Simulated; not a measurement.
**TaO: properties of a relaxed candidate**

The task, for TaO: compute bands, density of states and charges.

Method: DFT PBE, scalar-relativistic, plane waves, PAW.

1 further run of the same task is left out (set aside as unsound or not needed). Runs told in other sessions of the task aren't counted.

## (1) The system as given

It takes space group Pmmn (No. 59, orthorhombic). Conventional cell: a = 3.158 Å, b = 3.512 Å, c = 4.684 Å, α = 90.00°, β = 90.00°, γ = 90.00°. Around Ta (site symmetry mm2) lie 4 O at 2.07 to 2.17 Å. Around O (site symmetry mm2) lie 4 Ta at 2.07 to 2.17 Å.

Coordinates:

```cif
data_structure
_symmetry_space_group_name_H-M 'Pmmn:1'
_symmetry_Int_Tables_number 59
_cell_length_a 3.1579
_cell_length_b 3.5120
_cell_length_c 4.6835
_cell_angle_alpha 90.000
_cell_angle_beta 90.000
_cell_angle_gamma 90.000
_cell_volume 51.94
loop_
_atom_site_label
_atom_site_type_symbol
_atom_site_symmetry_multiplicity
_atom_site_Wyckoff_symbol
_atom_site_fract_x
_atom_site_fract_y
_atom_site_fract_z
_atom_site_occupancy
Ta1 Ta 2 a 0.00000 0.00000 0.77619 1
O1 O 2 b 0.00000 0.50000 0.54132 1
```

It is the end of an earlier relaxation with the same method, from a distorted copy of a database structure. At a tolerance of 0.05 Å it has space group Pmmn (No. 59); it has 12.99 Å³/atom, an uncorrected energy of -1.56 eV/atom over the elements.

## (2) Bands, states and charges

input.yaml reads:

```yaml
crystal:
  lattice:
    - [3.1578681313, 0.0, 0.0]
    - [0.0, 3.512038963, 0.0]
    - [0.0, 0.0, 4.683504032]
  atoms:
    - { symbol: Ta, position: [0.0, 0.0, 0.7761881261] }
    - { symbol: Ta, position: [0.5, 0.5, 0.2238118739] }
    - { symbol: O, position: [0.0, 0.5, 0.5413190137] }
    - { symbol: O, position: [0.5, 0.0, 0.4586809863] }
basis:
  ecutwfc: 420
kpoints:
  mp_grid: { grid: [14, 14, 10] }
  band_path:
    path:
      - [[0.0, 0.0, 0.0], [0.5, 0.0, 0.0], [0.5, 0.5, 0.0], [0.0, 0.5, 0.0], [0.0, 0.0, 0.0], [0.0, 0.0, 0.5], [0.5, 0.0, 0.5], [0.5, 0.5, 0.5], [0.0, 0.5, 0.5], [0.0, 0.0, 0.5]]
      - [[0.5, 0.0, 0.0], [0.5, 0.0, 0.5]]
      - [[0.0, 0.5, 0.0], [0.0, 0.5, 0.5]]
      - [[0.5, 0.5, 0.0], [0.5, 0.5, 0.5]]
    npoints: 14
hamiltonian:
  xc: pbe
scf:
  occupations: { method: gaussian, width: 0.1 }
  n_extra_bands: 10
output:
  forces: true
  stress: true
  eigenvalues: true
  populations: true
  dos: { projected: true, de: 0.02, nscf_kmesh: { grid: [17, 17, 12] } }
  bader: true
  write_density: true
  write_potential: true
  elf: true
  volumetric_format: npy
```

Started as:

```
$ dft run input.yaml --threads 1 --pin off --max-ram 2560MiB --backend cpu --events-out ev --progress --plain --runs-dir out
```

Output:

```text
Warning: RAYON_NUM_THREADS=1 ignored (pool sized by the plan → 1); use --threads N
scf.n_extra_bands = 10 over 19 filled bands (N_el = 38.0): the run solves 29 bands
Engine: dft, x86_64-unknown-linux-gnu
Pseudopotentials: kind: paw
Pseudopotential: Ta, paw, valence charge 13, recommended cutoff 420 eV (normal), Ta.paw
Pseudopotential: O, paw, valence charge 6, recommended cutoff 420 eV (normal), O.paw
Functional definition: PBE
  parameter kappa = 0.804
  parameter beta = 0.06672455060314922
  exchange = pbe_x(kappa = kappa, mu = beta*pi^2/3)
  correlation = pbe_c(beta = beta)
Crystal: 4 atoms, lattice volume = 51.943 Å³
Basis set: ecut = 420 eV, 1011 PW (Γ), exchange–correlation on 48×48×64 points (8 copies of the dense FFT grid, shifted against one another)
Bands: 29, of which v1, the nominal top of the filled ones, is band 19 counted from 1 (18 counted from 0)
Symmetry: 8 space group operations
Space group: Pmmn (ITA 59), of the structure as read, at distance tolerance 3.7e-5 Å
k-points: 384 of 1960
Non-local potential: Ta, projectors of the file, l = 0: 3, l = 1: 2, l = 2: 2, l = 3: 1
Non-local potential: O, projectors of the file, l = 0: 2, l = 1: 2, l = 2: 1
PAW form: soft (Blöchl's): semilocal exchange-correlation on the pseudo side does not see the compensation charge
PAW one-centre angular grid: Ta, 590 points (default); XC on 64 Gauss nodes
PAW one-centre angular grid: O, 110 points (default); XC on 64 Gauss nodes
Initial density: superposition of atomic densities (neutral atoms: chi_scale 0, normalization atom), corrected by the library's trained network
Initial wavefunctions: pseudopotential atomic-orbital guess
Functional: x = pbe(κ = 0.804, μ = 0.2195149727645171), c = pbe(β = 0.06672455060314922)
SCF iter   1: F=—  HF=-21000.696111 eV  |F-HF|=—  |Δ(HF+E_count)|=         —  Δρ=9.16e-3  dr2=7.28e-2  ethr=1.77e-3  ⟨swp⟩=5.4  Hψ=49703  notcnv=0  defer=379
preconditioner: auto → Kerker (q_TF=auto, 2.590 Å⁻¹)  [metal: Δε(μ)=0.006 eV  Ē_g=11.828 eV  σ=0.100 eV  W_gap=0.03  n_scr=14 (ndim 8)  ℏωp=24.2 eV  f_vac=0.000  D(μ)=2.24/eV (n_scr^D=20)]
SCF iter   2: F=—  HF=-21000.689284 eV  |F-HF|=—  |Δ(HF+E_count)|=   6.83e-3  Δρ=5.59e-3  dr2=3.47e-2  ethr=1.92e-4  ⟨swp⟩=1.0  Hψ=14208  notcnv=0  defer=431
SCF iter   3: F=—  HF=-21000.681143 eV  |F-HF|=—  |Δ(HF+E_count)|=   8.14e-3  Δρ=1.18e-3  dr2=1.63e-3  ethr=9.13e-5  ⟨swp⟩=2.0  Hψ=12108  notcnv=0  defer=431
SCF iter   4: F=—  HF=-21000.680654 eV  |F-HF|=—  |Δ(HF+E_count)|=   4.88e-4  Δρ=3.53e-4  dr2=8.77e-5  ethr=4.30e-6  ⟨swp⟩=2.1  Hψ=12240  notcnv=0  defer=431
SCF iter   5: F=—  HF=-21000.680667 eV  |F-HF|=—  |Δ(HF+E_count)|=   1.25e-5  Δρ=9.65e-5  dr2=6.12e-6  ethr=2.31e-7  ⟨swp⟩=2.1  Hψ=13889  notcnv=0  defer=431
SCF iter   6: F=—  HF=-21000.680667 eV  |F-HF|=—  |Δ(HF+E_count)|=   6.53e-8  Δρ=2.10e-5  dr2=2.78e-7  ethr=1.61e-8  ⟨swp⟩=2.2  Hψ=15630  notcnv=0  defer=431
SCF iter   7: F=-21000.680667 eV  HF=-21000.680667 eV  |F-HF|=8.30e-9  |Δ(HF+E_count)|=   9.50e-8  Δρ=5.20e-6  dr2=1.07e-8  ethr=2.63e-10  ⟨swp⟩=13.1  Hψ=70683  notcnv=0
SCF 1 converged in 7 iterations: F = -21000.680667 eV  dr2 = 1.07e-8
NSCF: frozen V_eff on 172 k-points
NSCF: frozen V_eff on 567 k-points
SCF converged after 7 iterations
Free energy (F): -21000.680667 eV
Harris-Foulkes:  -21000.680667 eV  (|F-HF|=8.30e-9)
Internal energy: -21000.669388 eV  (E = F + TS)
E sigma→0 (E₀):  -21000.675028 eV
Entropy (-TS):   -0.011279 eV (-2.820 meV/atom)
Fermi energy:    16.015811 eV
--- Per-component energies (eV) ---
  E_band       = -253.101293
  E_kinetic    = 1079.860426
  E_local      = -1916.897570  (includes V_loc(G=0)·N_el)
  E_nonlocal   = 122.210934
  E_hartree    = 676.213329
  E_xc         = -582.926690
  E_vxc        = -594.467946  (∫ρ·V_xc dr)
  E_paw        = -17108.615164  (= ΣΔE_a)
  E_vpaw       = -296.238763  (= ΣTr[D̂ρ^β])
  E_aug_tail   = 0.005330  (compensation charges beyond the density's cutoff)
  E_ewald      = -3270.519983
  E_smearing   = -0.011279  (= −TS)
  E_closure    = 0.000000  (closes the sum)
  Σ components = -21000.680667   (vs F -21000.680667, Δ=0.00e0)
--- Forces (eV/Å), atoms counted from 1 ---
  atom   1  Ta     0.00000000     0.00000000     0.00241850
  atom   2  Ta     0.00000000     0.00000000    -0.00241850
  atom   3  O      0.00000000     0.00000000    -0.00133656
  atom   4  O      0.00000000     0.00000000     0.00133656
  max |Σ_I F_I| component: 0.00e0 eV/Å
--- Stress (GPa, compression-positive) ---
       -0.028520       0.000000       0.000000
        0.000000       0.027779       0.000000
        0.000000       0.000000       0.005872
  P = ⅓ Tr σ = 0.0017 GPa (0.017 kbar)
--- Band table (eV; the first three rows and the last of 384) ---
  k-point 0: bands = ["-52.8257", "-52.7916", "-19.4972", "-19.4276", "-19.2321", "-19.1477", "-19.0421", "-19.0045", "-5.1234", "-3.1724", "7.7559", "8.2125", "9.0183", "9.1791", "11.8693", "12.2057", "12.6616", "14.8188", "16.4589", "17.3435", "17.3882", "18.0117", "18.6179", "19.1474", "19.9013", "21.0532", "21.5107", "25.6692", "26.2415"]
  k-point 1: bands = ["-52.8250", "-52.7922", "-19.4870", "-19.4235", "-19.2363", "-19.1448", "-19.0542", "-19.0075", "-5.1114", "-3.1709", "7.7658", "8.1177", "9.0206", "9.1339", "12.0166", "12.1735", "12.6407", "14.9091", "16.4852", "17.3667", "17.4210", "17.9984", "18.5271", "19.0988", "20.1048", "21.1815", "21.3784", "24.6753", "27.2848"]
  k-point 2: bands = ["-52.8233", "-52.7940", "-19.4573", "-19.4119", "-19.2483", "-19.1363", "-19.0889", "-19.0161", "-5.0795", "-3.1669", "7.7918", "7.8908", "9.0204", "9.0266", "12.0892", "12.4086", "12.5866", "15.1095", "16.5034", "17.5111", "17.5166", "17.9688", "18.3692", "18.9624", "20.5715", "20.9993", "21.5314", "23.6532", "27.7148"]
  k-point 383: bands = ["-52.7911", "-52.7911", "-19.4806", "-19.4806", "-19.4056", "-19.4056", "-19.1871", "-19.1871", "-3.7756", "-3.7756", "7.5954", "7.5954", "10.2801", "10.2801", "12.2489", "12.2489", "14.3626", "14.3626", "14.4261", "14.4261", "19.3483", "19.3483", "20.4030", "20.4030", "20.8604", "20.8604", "24.7356", "24.7356", "25.1465"]
--- Löwdin populations: 4 sites ---
  site symbol       q [e]
     0     Ta     12.1970
     1     Ta     12.1970
     2      O      6.6428
     3      O      6.6428
  spilling = 0.008434 (of n_electrons = 38.000000)
--- Bader charges: 4 sites ---
  site symbol  charge [e]  shift [e]
     0     Ta      1.2439     0.0007
     1     Ta      1.2439     0.0007
     2      O     -1.2439     0.0007
     3      O     -1.2439     0.0007
  estimated error of the sums over rays = 6.4e-4 e
```

Run time: 1.7 min. Hardware: 1 thread of Intel Xeon at 2.70GHz, shared host; peak memory 0.81 GiB.

Per atom:

```csv
atom,Löwdin electrons,Bader charge (e),Bader volume (Å³)
Ta1,12.20,+1.24,16.6
Ta2,12.20,+1.24,16.6
O3,6.64,-1.24,9.4
O4,6.64,-1.24,9.4
```

The Löwdin counts miss 0.32 of the 38 electrons, which the atomic orbitals do not span, so they are no charges.

From bands.tsv, the levels nearest the Fermi level at the path's corners, in eV from the Fermi level:

```
point  band 15  band 16  band 17  band 18  band 19  band 20  band 21  band 22
    Γ    -4.15    -3.81    -3.35    -1.20     0.44     1.33     1.37     2.00
    X    -5.55    -5.55    -1.00    -1.00    -0.35    -0.35     2.83     2.83
    S    -3.72    -3.72    -1.34    -1.34    -0.34    -0.34     3.16     3.16
    Y    -5.67    -5.67    -2.52    -2.52     0.38     0.38     0.82     0.82
    Γ    -4.15    -3.81    -3.35    -1.20     0.44     1.33     1.37     2.00
    Z    -4.14    -3.57    -2.06    -1.42     0.77     1.90     1.93     2.15
    U    -5.08    -5.08    -1.56    -1.56     0.64     0.64     1.61     1.61
    R    -3.77    -3.77    -1.65    -1.65    -1.59    -1.59     3.33     3.33
    T    -5.87    -5.87    -1.56    -1.56     0.08     0.08     2.33     2.33
    Z    -4.14    -3.57    -2.06    -1.42     0.77     1.90     1.93     2.15
    X    -5.55    -5.55    -1.00    -1.00    -0.35    -0.35     2.83     2.83
    U    -5.08    -5.08    -1.56    -1.56     0.64     0.64     1.61     1.61
    Y    -5.67    -5.67    -2.52    -2.52     0.38     0.38     0.82     0.82
    T    -5.87    -5.87    -1.56    -1.56     0.08     0.08     2.33     2.33
    S    -3.72    -3.72    -1.34    -1.34    -0.34    -0.34     3.16     3.16
    R    -3.77    -3.77    -1.65    -1.65    -1.59    -1.59     3.33     3.33
```

States per cell in windows of 1 eV, from dos.tsv and pdos.tsv (zero at the Fermi level):

```
from  to  total  Ta 6s  Ta 5d  O 2p
  -8  -7   2.49   0.14   0.55  1.74
  -7  -6   3.54   0.13   0.74  2.59
  -6  -5   1.53   0.07   0.23  1.17
  -5  -4   1.74   0.06   0.32  1.32
  -4  -3   1.21   0.04   0.24  0.92
  -3  -2   1.08   0.32   0.50  0.18
  -2  -1   2.54   0.33   1.72  0.29
  -1   0   2.32   0.05   1.81  0.35
   0   1   1.74   0.02   1.51  0.15
   1   2   2.12   0.03   1.86  0.16
   2   3   3.04   0.04   2.61  0.21
   3   4   2.38   0.03   1.97  0.18
   4   5   3.06   0.07   2.35  0.43
   5   6   2.67   0.22   1.82  0.46
```

A further 22 or so states lie below the table's range.

Density in a lattice plane of the grid's cell (edges 3.16 and 4.68 Å, at 0.000 of the third edge), which holds Ta and O.

Values in e/Å³, 12 rows by 8 columns:
```
2.84 1.83 0.50 0.26 0.24 0.26 0.50 1.83
4.25 4.23 1.37 0.31 0.24 0.31 1.37 4.23
3.39 4.53 1.64 0.30 0.23 0.30 1.64 4.53
4.13 3.03 0.83 0.41 0.44 0.41 0.83 3.03
0.92 0.63 0.57 1.30 2.12 1.30 0.57 0.63
0.16 0.23 0.80 4.01 6.89 4.01 0.80 0.23
0.08 0.15 0.69 3.84 6.80 3.84 0.69 0.15
0.06 0.10 0.32 1.13 2.04 1.13 0.32 0.10
0.08 0.09 0.15 0.28 0.38 0.28 0.15 0.09
0.12 0.12 0.13 0.15 0.16 0.15 0.13 0.12
0.18 0.17 0.17 0.17 0.17 0.17 0.17 0.17
0.44 0.34 0.24 0.21 0.21 0.21 0.24 0.34
```
Columns run along the first of these edges and rows up along the second, over one cell in 8 and 12 even steps from the bottom left corner. Atoms in the plane (fractional): Ta at (0.00, 0.78), O at (0.50, 0.46).

ELF in the same plane.

Ten even steps from '0' (0.03) to '9' (0.84):
```
6542135787531245
8875224676422578
4687522565225786
0268621343126862
0268621121126862
5688411232114886
8875224666422578
6542258999852245
1112699989996211
0014899646998410
0015998525899510
0014899767998410
0003689989986300
0001357888753100
1111123454321111
3222111222111222
4433322222223334
3344444444444443
2223456666654322
1111246787642111
```
Columns run along the first of these edges and rows up along the second, over one cell in 16 and 20 even steps from the bottom left corner. Atoms in the plane (fractional): Ta at (0.00, 0.78), O at (0.50, 0.46).

Both are smooth fields of the valence electrons: close to the nuclei they are not physical.

Maxima of ELF outside the ion cores: 0.84 in the shell around O, 0.6 Å from O; 0.76 between the atoms, 1.8 Å from Ta.

## (3) A further run, with the input changed

input.yaml reads:

```yaml
crystal:
  lattice:
    - [3.1578681313, 0.0, 0.0]
    - [0.0, 3.512038963, 0.0]
    - [0.0, 0.0, 4.683504032]
  atoms:
    - { symbol: Ta, position: [0.0, 0.0, 0.7761881261] }
    - { symbol: Ta, position: [0.5, 0.5, 0.2238118739] }
    - { symbol: O, position: [0.0, 0.5, 0.5413190137] }
    - { symbol: O, position: [0.5, 0.0, 0.4586809863] }
basis:
  ecutwfc: 420
kpoints:
  mp_grid: { grid: [14, 14, 10] }
hamiltonian:
  xc: pbe
scf:
  occupations: { method: gaussian, width: 0.1 }
  convergence: { dr2_threshold: 0.0001 }
output:
  forces: true
  eigenvalues: true
  stress: true
```

Started as:

```
$ dft run input.yaml --threads 1 --pin off --max-ram 2560MiB --backend cpu --events-out ev --progress --plain --runs-dir out
```

Output:

```text
Warning: scf.convergence.dr2_threshold = 1e-4 eV is looser than this run's default, which is 1e-7 eV or tighter. The error in the forces grows as the threshold's square root, so leave the key out unless less accurate forces are enough
Warning: output.stress: scf.convergence.dr2_threshold = 1e-4 eV is looser than the 4e-10 eV advised for a printed stress (1e-10 eV for each atom of the cell: 4). What an SCF threshold leaves in a stress goes as its square root, and in the free energy as the threshold itself, and one threshold admits the most on a small cell: of the crystals measured, under no hybrid functional and no lock of the moments, on runs that ended without the residual-converged pass, on stresses that held no estimate of that error, the worst erred by over 100 MPa in a component at 1e-7 eV an atom and by under 5 at 1e-10. Set scf.convergence.dr2_threshold to 4e-10 eV or tighter. The threshold is an SCF's pass mark: one that does not reach it within its budget of iterations ends unconverged, or closes short of it on a stop that the run arms, and scf.convergence.dr2_threshold's page says what that costs each kind of run
Warning: RAYON_NUM_THREADS=1 ignored (pool sized by the plan → 1); use --threads N
[... 9 set-up lines as earlier in the session ...]
Crystal: 4 atoms, lattice volume = 51.943 Å³
Basis set: ecut = 420 eV, 1011 PW (Γ), exchange–correlation on 48×48×64 points (8 copies of the dense FFT grid, shifted against one another)
Bands: 23, of which v1, the nominal top of the filled ones, is band 19 counted from 1 (18 counted from 0)
[... 2 set-up lines as earlier in the session ...]
k-points: 384 of 1960
[... 8 set-up lines as earlier in the session ...]
SCF iter   1: F=—  HF=-21000.696093 eV  |F-HF|=—  |Δ(HF+E_count)|=         —  Δρ=9.14e-3  dr2=7.25e-2  ethr=1.77e-3  ⟨swp⟩=5.0  Hψ=38912  notcnv=0
preconditioner: auto → Kerker (q_TF=auto, 2.590 Å⁻¹)  [metal: Δε(μ)=0.006 eV  Ē_g=9.274 eV  σ=0.100 eV  W_gap=0.03  n_scr=14 (ndim 8)  ℏωp=24.2 eV  f_vac=0.000  D(μ)=2.24/eV (n_scr^D=20)]
SCF iter   2: F=—  HF=-21000.688005 eV  |F-HF|=—  |Δ(HF+E_count)|=   8.09e-3  Δρ=5.51e-3  dr2=2.67e-2  ethr=1.91e-4  ⟨swp⟩=1.0  Hψ=11904  notcnv=0
SCF iter   3: F=—  HF=-21000.682989 eV  |F-HF|=—  |Δ(HF+E_count)|=   5.02e-3  Δρ=3.26e-3  dr2=9.95e-3  ethr=7.03e-5  ⟨swp⟩=2.0  Hψ=12339  notcnv=0
SCF iter   4: F=—  HF=-21000.680703 eV  |F-HF|=—  |Δ(HF+E_count)|=   2.29e-3  Δρ=8.26e-4  dr2=3.53e-4  ethr=2.62e-5  ⟨swp⟩=2.0  Hψ=12064  notcnv=0
iter 5 did not close the SCF: its close was put off for the readings that it lacked (scf_convergence_deferred on its scf_iter line)
SCF iter   5: F=-21000.680665 eV  HF=-21000.680664 eV  |F-HF|=6.37e-7  |Δ(HF+E_count)|=   3.89e-5  Δρ=1.50e-4  dr2=1.09e-5  ethr=9.28e-7  ⟨swp⟩=2.0  Hψ=12895  notcnv=0  defer=12
SCF iter   6: F=-21000.680667 eV  HF=-21000.680667 eV  |F-HF|=3.46e-7  |Δ(HF+E_count)|=   2.56e-6  Δρ=3.75e-5  dr2=1.21e-6  ethr=2.87e-8  ⟨swp⟩=3.5  Hψ=34236  notcnv=0
SCF 1 converged in 6 iterations: F = -21000.680667 eV  dr2 = 1.21e-6
SCF converged after 6 iterations
Free energy (F): -21000.680667 eV
Harris-Foulkes:  -21000.680667 eV  (|F-HF|=3.46e-7)
Internal energy: -21000.669388 eV  (E = F + TS)
E sigma→0 (E₀):  -21000.675027 eV
Entropy (-TS):   -0.011278 eV (-2.820 meV/atom)
Fermi energy:    16.015606 eV
--- Per-component energies (eV) ---
  E_band       = -253.102143
  E_kinetic    = 1079.858983
  E_local      = -1916.885794  (includes V_loc(G=0)·N_el)
  E_nonlocal   = 122.210399
  E_hartree    = 676.202973
  E_xc         = -582.926570
  E_vxc        = -594.467718  (∫ρ·V_xc dr)
  E_paw        = -17108.614727  (= ΣΔE_a)
  E_vpaw       = -296.238259  (= ΣTr[D̂ρ^β])
  E_aug_tail   = 0.005330  (compensation charges beyond the density's cutoff)
  E_ewald      = -3270.519983
  E_smearing   = -0.011278  (= −TS)
  E_closure    = -0.000000  (closes the sum)
  Σ components = -21000.680667   (vs F -21000.680667, Δ=0.00e0)
--- Forces (eV/Å), atoms counted from 1 ---
  atom   1  Ta     0.00000000     0.00000000     0.00302630
  atom   2  Ta     0.00000000     0.00000000    -0.00302630
  atom   3  O      0.00000000     0.00000000    -0.00128351
  atom   4  O      0.00000000     0.00000000     0.00128351
  max |Σ_I F_I| component: 0.00e0 eV/Å
--- Stress (GPa, compression-positive) ---
       -0.028333       0.000000       0.000000
        0.000000       0.026568       0.000000
        0.000000       0.000000       0.006533
  P = ⅓ Tr σ = 0.0016 GPa (0.016 kbar)
--- Band table (eV; the first three rows and the last of 384) ---
  k-point 0: bands = ["-52.8260", "-52.7919", "-19.4973", "-19.4279", "-19.2324", "-19.1480", "-19.0423", "-19.0048", "-5.1231", "-3.1720", "7.7563", "8.2126", "9.0188", "9.1792", "11.8689", "12.2061", "12.6620", "14.8186", "16.4587", "17.3434", "17.3880", "18.0113", "18.6177"]
  k-point 1: bands = ["-52.8253", "-52.7925", "-19.4872", "-19.4238", "-19.2366", "-19.1450", "-19.0544", "-19.0078", "-5.1110", "-3.1705", "7.7662", "8.1178", "9.0210", "9.1340", "12.0163", "12.1739", "12.6411", "14.9089", "16.4850", "17.3667", "17.4208", "17.9981", "18.5268"]
  k-point 2: bands = ["-52.8236", "-52.7943", "-19.4575", "-19.4122", "-19.2486", "-19.1366", "-19.0890", "-19.0164", "-5.0792", "-3.1666", "7.7922", "7.8909", "9.0205", "9.0270", "12.0895", "12.4082", "12.5871", "15.1093", "16.5032", "17.5110", "17.5164", "17.9685", "18.3690"]
  k-point 383: bands = ["-52.7914", "-52.7914", "-19.4809", "-19.4809", "-19.4059", "-19.4059", "-19.1873", "-19.1873", "-3.7752", "-3.7752", "7.5958", "7.5958", "10.2803", "10.2803", "12.2492", "12.2492", "14.3624", "14.3624", "14.4257", "14.4257", "19.3482", "19.3482", "20.4029"]
```

Run time: 18 s. Hardware: 1 thread of Intel Xeon at 2.70GHz, shared host; peak memory 0.6 GiB.

## (4) Checking the result

The program finished normally, with warnings (force scf threshold loose, stress scf threshold loose). Its log warns: «scf.convergence.dr2_threshold = 1e-4 eV is looser than this run's default, which is 1e-7 eV or tighter. The error in the forces grows as the threshold's square root ...»

Look at the input: scf.convergence.dr2_threshold is 0.0001. The threshold is looser than the default, so the loop may stop short of self-consistency.

The way back: delete scf.convergence.dr2_threshold (the default then holds).

| run | ending | energy change | pressure (GPa) | gap (eV) | force (eV/Å) | cycles | time |
| --- | --- | --- | --- | --- | --- | --- | --- |
| step 2 | converged | 0 | 0.0 | 0.00 | 0.00 | 7 | 1.7 min |
| altered | converged | 0.0 meV/atom | 0.0 | 0.00 | 0.00 | 6 | 18 s |

Same state: the changed convergence setting leaves the energy within 0.5 meV/atom.

## (5) Outcome

| quantity | value |
| --- | --- |
| gap | none (metal) |
| states at the Fermi level | 2.22 per eV per cell |
| Bader charges | Ta +1.24, O -1.24 e |

**Reading.** Bands cross the Fermi level: a metal at this level of theory. Of the projected weight within 0.25 eV of the Fermi level, the largest part is Ta 5d (85 %). Bader charges go up to 1.2 e. Spin-orbit coupling is left out, which matters for the bands of Ta.
